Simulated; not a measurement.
**SnTe2 (3R (MoS2) bulk type): independent-particle optics**

Aim: the dielectric function of SnTe2 (3R (MoS2) bulk type) in the independent-particle picture, and how it depends on the functional. Plan: optics with PBE on 6×6×6; optics with r2SCAN on 6×6×6.

Method: plane waves, PAW; no local fields, no excitons.

4 further runs of the same task are left out: 4 that didn't finish. Runs told in other sessions of the task aren't counted.

**1. The system as given**

Symmetry: R3m, No. 160, trigonal system. Conventional cell: a = 4.155 Å, b = 4.155 Å, c = 18.598 Å, α = 90.00°, β = 90.00°, γ = 120.00°. Sn (site symmetry 3m) has 6 Te at 3.04 to 3.08 Å in its first shell of neighbours. Te (site symmetry 3m) has 3 Sn at 3.08 Å and 3 Te at 3.39 Å in its first shell of neighbours. Around Te (site symmetry 3m) lie 3 Sn at 3.04 Å and 3 Te at 3.39 Å.

Structure file:

```xyz
3
Lattice="2.0776 1.1995 6.1992 -2.0776 1.1995 6.1992 0.0000 -2.3990 6.1992" Properties=species:S:1:pos:R:3 pbc="T T T"
Sn    0.0000    0.0000   -0.0200
Te    0.0000    0.0000    8.1089
Te    0.0000    0.0000    4.3095
```

The cell was relaxed beforehand with r2SCAN+rVV10; those runs aren't shown. No run includes spin-orbit coupling, which matters for Sn, Te.

**2. Optics, PBE**

input.yaml reads:

```yaml
crystal:
  lattice:
    - [2.0775601589, 1.199479917, 6.199235473]
    - [-2.0775601589, 1.199479917, 6.199235473]
    - [0.0, -2.398959834, 6.199235473]
  atoms:
    - { symbol: Sn, position: [-0.0010738717, -0.0010738717, -0.0010738717] }
    - { symbol: Te, position: [0.4360168982, 0.4360168982, 0.4360168982] }
    - { symbol: Te, position: [0.2317236401, 0.2317236401, 0.2317236401] }
kpoints:
  mp_grid: { grid: [6, 6, 6] }
hamiltonian:
  xc: pbe
scf:
  occupations: { method: fermi_dirac, width: 0.02 }
output:
  optics:
    e_range: [0, 12]
    de: 0.05
    sigma: 0.1
    bands: { spectra_wanted_up_to: 12 }
  write_density: true
  write_potential: true
  elf: true
  volumetric_format: npy
```

Run with:

```
$ dft run input.yaml --threads 4 --pin off --max-ram 3686MiB --backend cpu --events-out ev --progress --plain --runs-dir out
```

What it wrote:

```text
Warning: RAYON_NUM_THREADS=4 ignored (pool sized by the plan → 4); use --threads N
basis.fft_grid_basis auto: the FFT boxes are laid along the combinations [[1, -1, 0], [0, 1, 0], [0, -1, 1]] of the cell's own vectors, 4.155, 6.647 and 4.155 Å long. The dense box has 30×45×30 points. Along the cell's own vectors, as sized, it would have 45×45×45, 2.25 times as many. Of the 6 symmetry operations that the crystal satisfies within crystal.symmetry.tolerance (time reversal apart; of a slab, those that keep its plane) the dense box along the cell's own vectors carries 6, and the one as laid loses 4 of those. basis.fft_grid_basis: typed keeps the cell's own vectors: state it where this run's energies or levels are differenced outside the engine with another run's, or held beside a run that keeps those vectors. Those combinations have planes normal to reciprocal vector 3, as the cell's own vectors have. Each planar average written beside output.write_density, output.write_potential has a row for each plane of the box: 30. The volumetric files lie along those combinations, not along the cell's own vectors: a cube or XSF file states them, and fields.json those of NumPy files.
Engine: dft, aarch64-unknown-linux-gnu
Pseudopotentials: kind: paw
Pseudopotential: Sn, paw, valence charge 14, recommended cutoff 420 eV (normal), Sn.paw
Pseudopotential: Te, paw, valence charge 16, recommended cutoff 420 eV (normal), Te.paw
Functional definition: PBE
  parameter kappa = 0.804
  parameter beta = 0.06672455060314922
  exchange = pbe_x(kappa = kappa, mu = beta*pi^2/3)
  correlation = pbe_c(beta = beta)
Crystal: 3 atoms, lattice volume = 92.691 Å³
Basis set: ecut = 420 eV, 1767 PW (Γ), FFT grids on a1−a2, a2, −a2+a3
Bands: 28, of which v1, the nominal top of the filled ones, is band 23 counted from 1 (22 counted from 0)
Symmetry: 6 space group operations
Space group: R3m (ITA 160), of the structure as read, at distance tolerance 4.5e-5 Å
k-points: 32 of 216 (time reversal used)
Non-local potential: Sn, projectors of the file, l = 0: 2, l = 1: 2, l = 2: 2, l = 3: 2
Non-local potential: Te, projectors of the file, l = 0: 2, l = 1: 2, l = 2: 2, l = 3: 2
PAW form: soft (Blöchl's): semilocal exchange-correlation on the pseudo side does not see the compensation charge
PAW one-centre angular grid: Sn, 590 points (default); XC on 64 Gauss nodes
PAW one-centre angular grid: Te, 590 points (default); XC on 64 Gauss nodes
Initial density: superposition of atomic densities (neutral atoms: chi_scale 0, normalization atom), corrected by the library's trained network
Initial wavefunctions: pseudopotential atomic-orbital guess
Functional: x = pbe(κ = 0.804, μ = 0.2195149727645171), c = pbe(β = 0.06672455060314922)
SCF iter   1: F=—  HF=-19984.155496 eV  |F-HF|=—  |Δ(HF+E_count)|=         —  Δρ=1.87e-3  dr2=2.78e-3  ethr=1.77e-3  ⟨swp⟩=7.7  Hψ=4289  notcnv=0
preconditioner: auto → Kerker (q_TF=auto, 2.428 Å⁻¹)  [metal: Δε(μ)=0.021 eV  Ē_g=8.347 eV  σ=0.020 eV  W_gap=0.26  n_scr=22 (ndim 8)  ℏωp=15.4 eV  f_vac=0.008  D(μ)=2.55/eV (n_scr^D=22)]
SCF iter   2: F=—  HF=-19984.154336 eV  |F-HF|=—  |Δ(HF+E_count)|=   1.16e-3  Δρ=1.16e-3  dr2=1.28e-3  ethr=6.04e-6  ⟨swp⟩=2.0  Hψ=2014  notcnv=0  defer=13
SCF iter   3: F=—  HF=-19984.154991 eV  |F-HF|=—  |Δ(HF+E_count)|=   6.55e-4  Δρ=3.80e-4  dr2=1.10e-4  ethr=2.78e-6  ⟨swp⟩=2.0  Hψ=1446  notcnv=0  defer=13
SCF iter   4: F=—  HF=-19984.154980 eV  |F-HF|=—  |Δ(HF+E_count)|=   1.07e-5  Δρ=1.33e-4  dr2=1.74e-5  ethr=2.40e-7  ⟨swp⟩=2.8  Hψ=1697  notcnv=0  defer=13
SCF iter   5: F=—  HF=-19984.154981 eV  |F-HF|=—  |Δ(HF+E_count)|=   3.52e-7  Δρ=3.70e-5  dr2=2.00e-6  ethr=3.78e-8  ⟨swp⟩=2.0  Hψ=1611  notcnv=0  defer=13
SCF iter   6: F=—  HF=-19984.154984 eV  |F-HF|=—  |Δ(HF+E_count)|=   2.79e-6  Δρ=1.43e-5  dr2=2.34e-7  ethr=4.34e-9  ⟨swp⟩=2.0  Hψ=1134  notcnv=0  defer=13
SCF iter   7: F=—  HF=-19984.154984 eV  |F-HF|=—  |Δ(HF+E_count)|=   1.20e-8  Δρ=4.32e-6  dr2=4.14e-8  ethr=5.08e-10  ⟨swp⟩=2.0  Hψ=1290  notcnv=0  defer=13
SCF iter   8: F=—  HF=-19984.154984 eV  |F-HF|=—  |Δ(HF+E_count)|=   2.64e-8  Δρ=1.70e-6  dr2=4.08e-9  ethr=8.99e-11  ⟨swp⟩=2.2  Hψ=1224  notcnv=0  defer=13
SCF iter   9: F=—  HF=-19984.154984 eV  |F-HF|=—  |Δ(HF+E_count)|=   1.32e-9  Δρ=5.35e-7  dr2=6.86e-10  ethr=8.86e-12  ⟨swp⟩=2.0  Hψ=1302  notcnv=0  defer=13
SCF iter  10: F=—  HF=-19984.154984 eV  |F-HF|=—  |Δ(HF+E_count)|=    0.00e0  Δρ=1.84e-7  dr2=6.58e-11  ethr=1.49e-12  ⟨swp⟩=2.9  Hψ=1628  notcnv=0  defer=13
SCF iter  11: F=-19984.154984 eV  HF=-19984.154984 eV  |F-HF|=3.64e-12  |Δ(HF+E_count)|=  7.28e-12  Δρ=7.41e-8  dr2=9.64e-12  ethr=1.00e-12  ⟨swp⟩=4.9  Hψ=2407  notcnv=0
SCF 1 converged in 11 iterations: F = -19984.154984 eV  dr2 = 9.64e-12
NSCF: frozen V_eff on 32 k-points
Optics k sum: 0 of 32 k-points
[...]
output.optics: what the bands over the 50 summed would add to eps1, eps2 and the energy-loss function is held between a lower and an upper bound (7 Lanczos steps). eps1, eps2 and their loss function (loss_summed_bands) are given on every row as the summed bands alone make them. Along an axis, on a row where the two bounds hold the loss function to about 1 % of the greater of itself and 0.5 % of |1/eps|, its cell (loss_completed) is given, with the completed eps1 and eps2 that it is formed of (a cell that is left empty reads nan in the table and null in the record). The two bounds hold it so along every axis on all 240 rows up to 12.000 eV. The run works to bound the rows up to 12.000 eV and no higher ones: a peak of the loss function over that energy may be left empty with no warning. To have the run work for it, set output.optics.bands.spectra_wanted_up_to to a higher energy. perfect_screening_sum, loss_f_sum_n_eff and, beside carriers, perfect_screening_limit are those of loss_summed_bands: over the bounded function the two sums would run over rows that are not all bounded, and lack what the bands left out lay past the top of the energy grid. Bounded is said of the bands left out alone, which are those that the basis at basis.ecutwfc holds: it says nothing of that cutoff, of the k-point mesh, of what the sum inside its cells errs by (eps2_relative_error), of the factors of all_electron_strengths, nor of how far the SCF is converged. The bands left out are taken at the k-points, and what their mean over the points' cells stands off that by is in neither bound: the run's estimate of it, which the test of a row counts in, is 0.04 % of |eps| at the most among the values given; where the mean stood off by over 0.5 % the points' spread read 0.1 to 3 times that
SCF converged after 11 iterations
Free energy (F): -19984.154984 eV
Harris-Foulkes:  -19984.154984 eV  (|F-HF|=3.64e-12)
Internal energy: -19984.151938 eV  (E = F + TS)
E sigma→0 (E₀):  -19984.153461 eV
Entropy (-TS):   -0.003046 eV (-1.015 meV/atom)
Fermi energy:    9.572517 eV
--- Per-component energies (eV) ---
  E_band       = -596.726452
  E_kinetic    = 547.027733
  E_local      = -3321.235140  (includes V_loc(G=0)·N_el)
  E_nonlocal   = -653.005173
  E_hartree    = 2124.254810
  E_xc         = -631.006992
  E_vxc        = -304.044394  (∫ρ·V_xc dr)
  E_paw        = -13460.269563  (= ΣΔE_a)
  E_vpaw       = -1113.978675  (= ΣTr[D̂ρ^β])
  E_aug_tail   = -0.000400  (compensation charges beyond the density's cutoff)
  E_ewald      = -4589.917212
  E_smearing   = -0.003046  (= −TS)
  E_closure    = -0.000000  (closes the sum)
  Σ components = -19984.154984   (vs F -19984.154984, Δ=0.00e0)
--- Band table (eV; the first three rows and the last of 32) ---
  k-point 0: bands = ["-27.3617", "-27.3596", "-27.3506", "-27.3506", "-27.3365", "-27.3365", "-27.3044", "-27.3044", "-27.2873", "-27.2873", "-12.0253", "-12.0253", "-12.0035", "-12.0035", "-12.0010", "-3.3221", "-0.9765", "2.1980", "8.6930", "8.6930", "8.7629", "8.7681", "8.7681", "9.1151", "12.3492", "12.3492", "13.7022", "15.7615"]
  k-point 1: bands = ["-27.3617", "-27.3595", "-27.3510", "-27.3500", "-27.3368", "-27.3360", "-27.3046", "-27.3040", "-27.2873", "-27.2867", "-12.0265", "-12.0204", "-12.0077", "-12.0043", "-11.9983", "-3.0723", "-0.8955", "2.4298", "6.3375", "7.2046", "8.1894", "8.5795", "9.8668", "10.4330", "12.0452", "12.8856", "13.2291", "15.3254"]
  k-point 2: bands = ["-27.3616", "-27.3594", "-27.3518", "-27.3488", "-27.3374", "-27.3350", "-27.3050", "-27.3032", "-27.2874", "-27.2856", "-12.0295", "-12.0160", "-12.0106", "-12.0058", "-11.9924", "-2.4178", "-0.7513", "2.5165", "4.9291", "6.0349", "7.6770", "7.9862", "8.7859", "10.1229", "11.3049", "13.3461", "13.7129", "15.7920"]
  k-point 31: bands = ["-27.3656", "-27.3558", "-27.3516", "-27.3516", "-27.3356", "-27.3356", "-27.3044", "-27.3044", "-27.2873", "-27.2873", "-12.0253", "-12.0253", "-12.0035", "-12.0035", "-12.0008", "-2.6088", "-2.3552", "4.0787", "6.4497", "8.0643", "8.0643", "9.7299", "9.7299", "10.9435", "12.0084", "12.0084", "12.4079", "13.6073"]
```

It took 2.5 min on 4 threads of Arm Neoverse V1, shared host; peak memory 1 GiB.

From the head of optics.tsv:

```
# eps2_relative_error = 0.0022
# drude_weight_relative_error = 0.0162
# drude_damping_ev = 0e0
# drude_plasma_energy_squared_ev2(xx yy zz xy xz yz) = 17.281810 17.281810 58.011920 0.000000 0.000000 -0.000000
# drude_plasma_energy_ev(xx yy zz) = 4.157140 4.157140 7.616556
# f_sum_n_eff(xx yy zz) = 22.386655 22.386655 22.362365 of n_electrons = 46.000000
# n_bands = 50
# n_bands_set_by = photon_energy
# valid_up_to_ev = 17.942753
```

The dielectric function from optics.tsv (yy equals xx), one row in 6 (narrow peaks fall between the rows):

```csv
E (eV),ε₂ xx,ε₂ zz,ε₁ xx,ε₁ zz
0.05,16.75,16.78,-6840.60,-23066.00
0.35,18.02,61.70,-102.01,-377.08
0.65,35.99,108.65,0.18,-54.35
0.95,34.77,101.80,-5.70,-92.05
1.25,25.70,37.69,-6.60,-74.66
1.55,16.39,15.55,-5.37,-45.75
1.85,11.96,11.87,0.16,-27.89
2.15,12.38,9.25,4.34,-18.66
2.45,14.14,8.19,4.61,-11.27
2.75,14.94,15.16,3.27,-7.05
3.05,13.25,12.39,3.29,-12.62
3.35,18.19,9.27,0.69,-11.82
3.65,14.87,6.56,-2.47,-9.99
3.95,13.98,5.32,-3.59,-8.37
4.25,11.07,4.52,-5.64,-7.56
4.55,8.77,3.26,-4.60,-6.20
4.85,8.44,2.90,-5.07,-5.07
5.15,6.01,2.20,-5.43,-3.86
5.45,4.74,2.77,-3.84,-2.05
5.75,4.80,3.96,-3.73,-2.15
6.05,3.99,4.12,-3.08,-2.73
6.35,3.71,3.60,-2.65,-3.11
6.65,3.42,2.99,-2.32,-2.97
6.95,3.19,2.57,-1.76,-2.47
7.25,3.41,2.84,-1.56,-2.27
7.55,3.58,2.59,-1.69,-2.42
7.85,3.52,2.31,-2.09,-2.45
8.15,3.06,1.96,-2.18,-2.28
8.45,2.64,1.75,-2.19,-2.10
8.75,2.33,1.65,-1.98,-1.90
9.05,2.13,1.52,-1.91,-1.84
9.35,1.98,1.33,-1.76,-1.75
9.65,1.76,1.13,-1.85,-1.57
9.95,1.47,1.03,-1.59,-1.38
10.25,1.35,0.93,-1.40,-1.20
10.55,1.31,0.99,-1.29,-1.02
10.85,1.20,0.95,-1.17,-0.99
11.15,1.25,0.97,-1.10,-0.97
11.45,1.09,0.85,-1.17,-0.97
11.75,0.94,0.74,-1.06,-0.85
```

Tallest peaks of ε₂ (mean of the periodic axes): 33.0 at 0.30 eV, 72.8 at 0.75 eV, 15.4 at 3.30 eV.

[end of part 1 of 2]
